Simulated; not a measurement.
# C2H5GeN: the cost of one run

The runs use an electronic-structure code, Gaussian basis; the settings change from run to run.

## Step 1: The geometry

The geometry comes from an earlier relaxation with PBE0-D4 in a triple-zeta def2 set; it is a stationary point, not always the lowest conformer.

SMILES `[GeH3][N]1C=C1`, 9 atoms, charge 0, spin multiplicity 1.

Atoms are counted from 1 here; the program's logs count them from 0.

Bond lengths: Ge1–N2 1.882 Å, Ge1–H5 1.538 Å, Ge1–H6 1.548 Å, Ge1–H7 1.538 Å, N2–C3 1.504 Å, N2–C4 1.504 Å, C3–C4 1.269 Å, C3–H8 1.074 Å, C4–H9 1.074 Å. Angles: N2–Ge1–H5 107.7°, N2–Ge1–H6 111.2°, N2–Ge1–H7 107.7°, H5–Ge1–H6 110.2°, H5–Ge1–H7 109.8°, H6–Ge1–H7 110.2°, Ge1–N2–C3 116.4°, Ge1–N2–C4 116.4°, C3–N2–C4 49.9°, N2–C3–C4 65.0°, N2–C3–H8 138.2°, C4–C3–H8 156.5°, N2–C4–C3 65.0°, N2–C4–H9 138.2°, C3–C4–H9 156.5°.

Coordinates:

```xyz
9
C2H5GeN
Ge   -0.3623    1.0956   -0.7295
N    -0.1554   -0.7520   -0.4391
C     0.9670   -1.1643    0.4727
C    -0.1903   -1.2121    0.9919
H     0.4355    1.4619   -1.9929
H     0.1492    1.9136    0.4816
H    -1.8589    1.3674   -0.9600
H     2.0284   -1.3173    0.4165
H    -0.9247   -1.4392    1.7416
```

## Step 2: wB97M-V/6-31G*

File in.yaml:

```yaml
crystal:
  periodic: [false, false, false]
  atoms:
    - {symbol: Ge, position_ang: [-0.362301, 1.095615, -0.729532]}
    - {symbol: N, position_ang: [-0.155367, -0.752038, -0.439150]}
    - {symbol: C, position_ang: [0.966962, -1.164315, 0.472743]}
    - {symbol: C, position_ang: [-0.190272, -1.212073, 0.991869]}
    - {symbol: H, position_ang: [0.435500, 1.461866, -1.992863]}
    - {symbol: H, position_ang: [0.149190, 1.913593, 0.481643]}
    - {symbol: H, position_ang: [-1.858861, 1.367440, -0.959960]}
    - {symbol: H, position_ang: [2.028370, -1.317255, 0.416523]}
    - {symbol: H, position_ang: [-0.924723, -1.439233, 1.741629]}
basis:
  gaussian: {orbitals: "6-31G*"}
hamiltonian: {xc: {name: wB97M-V}}
```

On the command line:

```bash
$ dft run in.yaml --threads 2 --pin off --events-out ev --progress --plain --max-ram 4352MiB
```

What time and memory should one allow on 2 threads of Arm Neoverse V2, shared host?

About 6 s, with a peak of 0.39 GiB.
